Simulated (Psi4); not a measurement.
# CH2GeN (SMILES N#[C][GeH2]): UTPSS/def2-SVPD, part 2 of 2

Psi4 1.11.

## 3. The distorted shape

Contents of job.py:

```python
import psi4

psi4.set_memory(2200000000)
psi4.set_num_threads(1)
psi4.set_output_file('run.log', False)

m = psi4.geometry("""
0 2
N      4.27495734    -1.24645390     2.40203088
C      2.85331637    -0.31406303     1.03613683
Ge     0.67200551     1.15482108    -1.44034925
H     -3.13486667    -0.94108361    -1.31506041
H      0.50495372     4.00263835    -0.92785553
units au
symmetry c1
""")

psi4.set_options({
    'basis': 'def2-SVPD',
    'reference': 'uks',
    'puream': True,
    'e_convergence': 1e-09,
    'd_convergence': 1e-08,
    'scf_type': 'pk',
    'dft_radial_points': 99,
    'dft_spherical_points': 590,
    'maxiter': 100,
})

E = psi4.gradient("TPSS")
print('gradient / Eh bohr^-1')
print(E.np.round(6))
```

Command:

```console
$ python job.py
```

run.log:

```text
INFO     [psi4.driver.task_planner:259] PLANNING Atomic:  keywords={'DFT_RADIAL_POINTS': 99, 'DFT_SPHERICAL_POINTS': 590, 'D_CONVERGENCE': 1e-08, 'E_CONVERGENCE': 1e-09, 'MAXITER': 100, 'PUREAM': 1, 'REFERENCE': 'UKS', 'SCF_TYPE': 'PK', 'function_kwargs': {}}
INFO     [psi4.driver.driver:644] Compute gradient(): method=tpss, basis=def2-svpd, molecule=default, nre=133.53757141168177
 [ 0.02493997 -0.02050477  0.01805576]
 [ 0.04469812  0.03072424  0.01562811]
 [-0.04073212 -0.02351097 -0.00038379]
 [ 0.00019967 -0.00703643 -0.00637361]]
ill,

    h
    h
    h

    -----------------------------------------------------------------------

    Memory:     2.0 GiB
    Threads:    1
                ecpint, einsums, f̶o̶r̶t̶e̶, gauxc, gcp, g̶d̶m̶a̶, geometric, g̶p̶u̶_̶d̶f̶c̶c̶,
                i̶n̶t̶e̶g̶r̶a̶t̶o̶r̶x̶x̶, i̶p̶i̶, libefp, m̶d̶i̶, m̶p̶2̶d̶, m̶r̶c̶c̶, ooo,
                o̶p̶e̶n̶f̶e̶r̶m̶i̶o̶n̶p̶s̶i̶4̶, pcmsolver, p̶s̶i̶4̶f̶o̶c̶k̶c̶i̶, p̶s̶i̶x̶a̶s̶,
                p̶y̶e̶i̶n̶s̶u̶m̶s̶, r̶e̶s̶p̶, s̶i̶m̶i̶n̶t̶, s̶n̶s̶m̶p̶2̶,
                v̶2̶r̶d̶m̶_̶c̶a̶s̶s̶c̶f̶

gradient() will perform analytic gradient computation.

   => Loading Basis Set <=

    Name: DEF2-SVPD
    Role: ORBITAL
    Keyword: BASIS

         ---------------------------------------------------------
                                   SCF
                              UKS Reference
                        1 Threads,   2098 MiB Core
         ---------------------------------------------------------

  ==> Geometry <==

    Molecular point group: c1
    Full point group: C1

    Geometry (in Bohr), charge = 0, multiplicity = 2:

       Center              X                  Y                   Z               Mass
    ------------   -----------------  -----------------  -----------------  -----------------
         N            2.890540791014    -1.905943482291     3.016739355467    14.003074004430
         C            1.468899821014    -0.973552612291     1.650845305467    12.000000000000
         GE          -0.712411038986     0.495331497709    -0.825640774533    73.921177761000
         H           -4.519283218986    -1.600573192291    -0.700351934533     1.007825032230
         H           -0.879462828986     3.343148767709    -0.313147054533     1.007825032230

  Running in c1 symmetry.

  Rotational constants: A =      2.46326  B =      0.12367  C =      0.11967 [cm^-1]
  Rotational constants: A =  73846.77440  B =   3707.65959  C =   3587.64951 [MHz]
  Nuclear repulsion =  133.537571411681768

  Charge       = 0
  Multiplicity = 2
  Electrons    = 47
  Nalpha       = 24
  Nbeta        = 23

  ==> Algorithm <==

  SCF Algorithm Type is PK.
  DIIS enabled.
  MOM disabled.
  Fractional occupation disabled.
  Guess Type is SAD.
  Energy threshold   = 1.00e-09
  Density threshold  = 1.00e-08
  Integral threshold = 1.00e-12

  ==> Primary Basis <==

  Basis Set: DEF2-SVPD
    Blend: DEF2-SVPD
    Number of shells: 38
    Number of basis functions: 94
    Number of Cartesian functions: 102
    Spherical Harmonics?: true
    Max angular momentum: 2

  ==> DFT Potential <==

   => LibXC <=

    Version 7.1.2

   => Composite Functional: TPSS <=

    TPSS Meta-GGA XC Functional

    Deriv               =              1
    GGA                 =           TRUE
    Meta                =           TRUE

    Exchange Hybrid     =          FALSE
    MP2 Hybrid          =          FALSE

   => Exchange Functionals <=

    1.0000   XC_MGGA_X_TPSS

   => Correlation Functionals <=

    1.0000   XC_MGGA_C_TPSS

   => LibXC Density Thresholds  <==

    XC_MGGA_C_TPSS:  1.00E-15
    XC_MGGA_X_TPSS:  1.00E-15

   => Molecular Quadrature <=

    Radial Scheme          =       TREUTLER
    Pruning Scheme         =           NONE
    Nuclear Scheme         =       TREUTLER

    Blocking Scheme        =         OCTREE
    BS radius alpha        =              1
    Pruning alpha          =              1
    Radial Points          =             99
    Spherical Points       =            590
    Total Points           =         282101
    Total Blocks           =           2127
    Max Points             =            256
    Max Functions          =             93
    Weights Tolerance      =       1.00E-15

  ==> Integral Setup <==

  Using in-core PK algorithm.
   Calculation information:
      Number of atoms:                   5
      Number of AO shells:              38
      Number of primitives:             72
      Number of atomic orbitals:       102
      Number of basis functions:        94

      Integral cutoff                 1.00e-12
      Number of threads:                 1

  Performing in-core PK
  Using 19940690 doubles for integral storage.
  We computed 259066 shell quartets total.
  Whereas there are 274911 unique shell quartets.

  ==> DiskJK: Disk-Based J/K Matrices <==

    J tasked:                  Yes
    K tasked:                   No
    wK tasked:                  No
    Memory [MiB]:              595
    Schwarz Cutoff:          1E-12

  Cached 50.0% of DFT collocation blocks in 0.763 [GiB].

  Minimum eigenvalue in the overlap matrix is 3.7186596129E-04.
  Reciprocal condition number of the overlap matrix is 6.0908600673E-05.
    Using symmetric orthogonalization.

  ==> Pre-Iterations <==

  SCF Guess: Superposition of Atomic Densities via on-the-fly atomic UHF (no occupation information).

   -------------------------
    Irrep   Nso     Nmo
   -------------------------
     A         94      94
   -------------------------
    Total      94      94
   -------------------------

  ==> Iterations <==

                        Total Energy        Delta E     RMS |[F,P]|

   @UKS iter SAD: -2167.09373857830496   -2.16709e+03   0.00000e+00
   @UKS iter   1: -2168.89539527582201   -1.80166e+00   2.68149e-02 ADIIS/DIIS
   @UKS iter   2: -2156.21987186287333    1.26755e+01   9.50560e-02 ADIIS/DIIS
   @UKS iter   3: -2169.74604737642949   -1.35262e+01   1.92961e-02 ADIIS/DIIS
   @UKS iter   4: -2170.31489796192636   -5.68851e-01   7.78708e-03 ADIIS/DIIS
   @UKS iter   5: -2170.56514534303687   -2.50247e-01   3.00028e-03 ADIIS/DIIS
   @UKS iter   6: -2170.57925520500248   -1.41099e-02   1.50272e-03 ADIIS/DIIS
   @UKS iter   7: -2170.59961306960986   -2.03579e-02   3.08281e-04 ADIIS/DIIS
   @UKS iter   8: -2170.60029148487001   -6.78415e-04   1.53396e-04 ADIIS/DIIS
   @UKS iter   9: -2170.60061394476543   -3.22460e-04   4.82735e-05 DIIS
   @UKS iter  10: -2170.60069526917187   -8.13244e-05   2.70582e-05 DIIS
   @UKS iter  11: -2170.60076118381448   -6.59146e-05   1.15469e-05 DIIS
   @UKS iter  12: -2170.60076882494104   -7.64113e-06   3.61171e-06 DIIS
   @UKS iter  13: -2170.60076918053710   -3.55596e-07   1.25786e-06 DIIS
   @UKS iter  14: -2170.60076919729090   -1.67538e-08   5.48325e-07 DIIS
   @UKS iter  15: -2170.60076920190386   -4.61296e-09   2.31074e-07 DIIS
   @UKS iter  16: -2170.60076920304118   -1.13732e-09   8.56399e-08 DIIS
   @UKS iter  17: -2170.60076920310030   -5.91172e-11   6.51769e-08 DIIS
   @UKS iter  18: -2170.60076920312895   -2.86491e-11   1.99719e-08 DIIS
   @UKS iter  19: -2170.60076920313395   -5.00222e-12   9.30522e-09 DIIS
  Energy and wave function converged.

  ==> Post-Iterations <==

   Electrons on quadrature grid:
      Nalpha   =   23.9999999858 ; deviation = -1.418e-08
      Nbeta    =   22.9999999653 ; deviation = -3.470e-08
      Ntotal   =   46.9999999511 ; deviation = -4.889e-08

   @Spin Contamination Metric:   3.176795749E-02
   @S^2 Expected:                7.500000000E-01
   @S^2 Observed:                7.817679575E-01
   @S   Expected:                5.000000000E-01
   @S   Observed:                5.000000000E-01

    Orbital Energies [Eh]
    ---------------------

    Alpha Occupied:

       1A   -397.738063     2A    -49.338360     3A    -43.890477
       4A    -43.888749     5A    -43.887997     6A    -14.135576
       7A    -10.039461     8A     -6.089035     9A     -4.282559
      10A     -4.277674    11A     -4.275087    12A     -1.155986
      13A     -1.154271    14A     -1.151993    15A     -1.150574
      16A     -1.148732    17A     -0.849058    18A     -0.570572
      19A     -0.413929    20A     -0.343574    21A     -0.339061
      22A     -0.327367    23A     -0.303909    24A     -0.236571

    Alpha Virtual:

      25A     -0.135292    26A     -0.048232    27A     -0.018343
      28A     -0.004069    29A      0.015652    30A      0.035767
      31A      0.072277    32A      0.088193    33A      0.104907
      34A      0.112179    35A      0.125195    36A      0.159864
      37A      0.172628    38A      0.182790    39A      0.204968
      40A      0.206690    41A      0.221431    42A      0.243703
      43A      0.254802    44A      0.272300    45A      0.275465
      46A      0.309472    47A      0.347871    48A      0.361222
      49A      0.371560    50A      0.399442    51A      0.425603
      52A      0.441438    53A      0.447066    54A      0.477096
      55A      0.483650    56A      0.552598    57A      0.576277
      58A      0.589303    59A      0.612219    60A      0.644998
      61A      0.658535    62A      0.673870    63A      0.740668
      64A      0.770980    65A      0.826582    66A      0.868616
      67A      0.938727    68A      0.969257    69A      1.084237
      70A      1.124519    71A      1.175826    72A      1.199078
      73A      1.464733    74A      1.616652    75A      1.634259
      76A      1.654079    77A      1.687067    78A      1.699847
      79A      1.735853    80A      1.745085    81A      1.752184
      82A      1.781106    83A      1.934857    84A      2.370811
      85A      2.383114    86A      2.389419    87A      2.423117
      88A      2.455166    89A      2.486006    90A      2.585262
      91A      2.735254    92A      2.863435    93A      2.873548
      94A      3.443852

    Beta Occupied:

       1A   -397.737261     2A    -49.338247     3A    -43.889923
       4A    -43.888426     5A    -43.887569     6A    -14.134090
       7A    -10.039506     8A     -6.088098     9A     -4.280893
      10A     -4.276888    11A     -4.274150    12A     -1.153290
      13A     -1.151845    14A     -1.149219    15A     -1.148811
      16A     -1.146936    17A     -0.846678    18A     -0.560304
      19A     -0.406640    20A     -0.338704    21A     -0.333663
      22A     -0.324956    23A     -0.276824

    Beta Virtual:

      24A     -0.181130    25A     -0.105564    26A     -0.042314
      27A     -0.007967    28A      0.003278    29A      0.026041
      30A      0.048615    31A      0.078393    32A      0.097183
      33A      0.111778    34A      0.121034    35A      0.134080
      36A      0.170455    37A      0.186167    38A      0.199068
      39A      0.210068    40A      0.219372    41A      0.230927
      42A      0.249424    43A      0.261852    44A      0.277911
      45A      0.281527    46A      0.317244    47A      0.357723
      48A      0.365128    49A      0.384402    50A      0.403330
      51A      0.432208    52A      0.448165    53A      0.458094
      54A      0.494131    55A      0.497623    56A      0.559035
      57A      0.588609    58A      0.602011    59A      0.618759
      60A      0.651030    61A      0.664146    62A      0.681984
      63A      0.751377    64A      0.780120    65A      0.842921
      66A      0.900153    67A      0.946123    68A      0.979708
      69A      1.085337    70A      1.128524    71A      1.181238
      72A      1.201012    73A      1.471501    74A      1.660422
      75A      1.698498    76A      1.703509    77A      1.708819
      78A      1.728072    79A      1.743706    80A      1.750372
      81A      1.757743    82A      1.792294    83A      1.949402
      84A      2.379969    85A      2.388570    86A      2.394717
      87A      2.431642    88A      2.464726    89A      2.502232
      90A      2.595409    91A      2.740282    92A      2.867025
      93A      2.877324    94A      3.446665

    Final Occupation by Irrep:
              A
    DOCC [    23 ]
    SOCC [     1 ]
    NA   [    24 ]
    NB   [    23 ]

  @UKS Final Energy: -2170.60076920313395

   => Energetics <=

    Nuclear Repulsion Energy =            133.5375714116817676
    One-Electron Energy =               -3284.2691473358513576
    Two-Electron Energy =                1072.0105775609677039
    DFT Exchange-Correlation Energy =     -91.8797708399318935
    Empirical Dispersion Energy =           0.0000000000000000
    VV10 Nonlocal Energy =                  0.0000000000000000
    Total Energy =                      -2170.6007692031339502

  UHF NO Occupations:
  HONO-2 :   22  A 1.9995051
  HONO-1 :   23  A 1.9847664
  HONO-0 :   24  A 1.0000000
  LUNO+0 :   25  A 0.0152336
  LUNO+1 :   26  A 0.0004949
  LUNO+2 :   27  A 0.0001528
  LUNO+3 :   28  A 0.0000747

Computation Completed

Properties will be evaluated at   0.000000,   0.000000,   0.000000 [a0]

Properties computed using the SCF density matrix

 Multipole Moments:

 ------------------------------------------------------------------------------------
     Multipole            Electronic (a.u.)      Nuclear  (a.u.)        Total (a.u.)
 ------------------------------------------------------------------------------------

 L = 1.  Multiply by 2.5417464519 to convert [e a0] to [Debye]
 Dipole X            :         -1.3997397            0.8512852           -0.5484545
 Dipole Y            :          2.3415745           -1.5897365            0.7518380
 Dipole Z            :         -4.4102175            3.5882435           -0.8219739
 Magnitude           :                                                    1.2416537

 ------------------------------------------------------------------------------------

	total time  =         41 seconds =       0.68 minutes

         ------------------------------------------------------------
                                   SCF GRAD
         ------------------------------------------------------------

  ==> Geometry <==

    Molecular point group: c1
    Full point group: C1

    Geometry (in Bohr), charge = 0, multiplicity = 2:

       Center              X                  Y                   Z               Mass
    ------------   -----------------  -----------------  -----------------  -----------------
         N            2.890540791014    -1.905943482291     3.016739355467    14.003074004430
         C            1.468899821014    -0.973552612291     1.650845305467    12.000000000000
         GE          -0.712411038986     0.495331497709    -0.825640774533    73.921177761000
         H           -4.519283218986    -1.600573192291    -0.700351934533     1.007825032230
         H           -0.879462828986     3.343148767709    -0.313147054533     1.007825032230

  Nuclear repulsion =  133.537571411681768

  ==> Basis Set <==

  Basis Set: DEF2-SVPD
    Blend: DEF2-SVPD
    Number of shells: 38
    Number of basis functions: 94
    Number of Cartesian functions: 102
    Spherical Harmonics?: true
    Max angular momentum: 2

  ==> DirectJKGrad: Integral-Direct SCF Gradients <==

    Gradient:                    1
    J tasked:                  Yes
    K tasked:                   No
    wK tasked:                  No
    Integrals threads:           1
    Schwarz Cutoff:          1E-12

  ==> DFT Potential <==

   => LibXC <=

    Version 7.1.2

   => Composite Functional: TPSS <=

    TPSS Meta-GGA XC Functional

    Deriv               =              1
    GGA                 =           TRUE
    Meta                =           TRUE

    Exchange Hybrid     =          FALSE
    MP2 Hybrid          =          FALSE

   => Exchange Functionals <=

    1.0000   XC_MGGA_X_TPSS

   => Correlation Functionals <=

    1.0000   XC_MGGA_C_TPSS

   => LibXC Density Thresholds  <==

    XC_MGGA_C_TPSS:  1.00E-15
    XC_MGGA_X_TPSS:  1.00E-15

   => Molecular Quadrature <=

    Radial Scheme          =       TREUTLER
    Pruning Scheme         =           NONE
    Nuclear Scheme         =       TREUTLER

    Blocking Scheme        =         OCTREE
    BS radius alpha        =              1
    Pruning alpha          =              1
    Radial Points          =             99
    Spherical Points       =            590
    Total Points           =         282101
    Total Blocks           =           2127
    Max Points             =            256
    Max Functions          =             93
    Weights Tolerance      =       1.00E-15

  -Total Gradient:
     Atom            X                  Y                   Z
    ------   -----------------  -----------------  -----------------
       1       -0.029107367003     0.020331216187    -0.026919092566
       2        0.024939970785    -0.020504771215     0.018055758669
       3        0.044698124657     0.030724235244     0.015628110581
       4       -0.040732115480    -0.023510973585    -0.000383788275
       5        0.000199672813    -0.007036427654    -0.006373610438

	total time  =          5 seconds =       0.08 minutes
```

Standard output:

```text
gradient / Eh bohr^-1
[[-0.029107  0.020331 -0.026919]
 [ 0.02494  -0.020505  0.018056]
 [ 0.044698  0.030724  0.015628]
 [-0.040732 -0.023511 -0.000384]
 [ 0.0002   -0.007036 -0.006374]]
```

It took 48 s on 1 thread of Intel Xeon 6975P-C (Granite Rapids), shared host; peak memory 1.2 GiB.

## 4. Results

This closing draws on all 2 parts.

At UTPSS/def2-SVPD:

```
                                                          quantity           value
                                         first shape: total energy  -2170.66530 Eh
                                        first shape: dipole moment          3.68 D
                   first shape: HOMO energy (highest over α and β)        -6.19 eV
                    first shape: LUMO energy (lowest over α and β)        -4.63 eV
                                                 first shape: ⟨S²⟩           0.753
                             first shape: largest force on an atom      2.202 eV/Å
                                     distorted shape: total energy  -2170.60077 Eh
                                    distorted shape: dipole moment          3.16 D
               distorted shape: HOMO energy (highest over α and β)        -6.44 eV
                distorted shape: LUMO energy (lowest over α and β)        -4.93 eV
                                             distorted shape: ⟨S²⟩           0.782
                         distorted shape: largest force on an atom      2.903 eV/Å
energy change with the Ge3–H4 bond stretched from 1.534 to 2.301 Å        1.756 eV
```

What this shows: With the Ge3–H4 bond stretched from 1.534 to 2.301 Å the energy rises by 1.76 eV (40 kcal/mol). The first shape isn't relaxed at this level, so the change isn't measured from a minimum. The largest force (first shape) is 2.20 eV/Å: the shape isn't a stationary point for this species at this level.
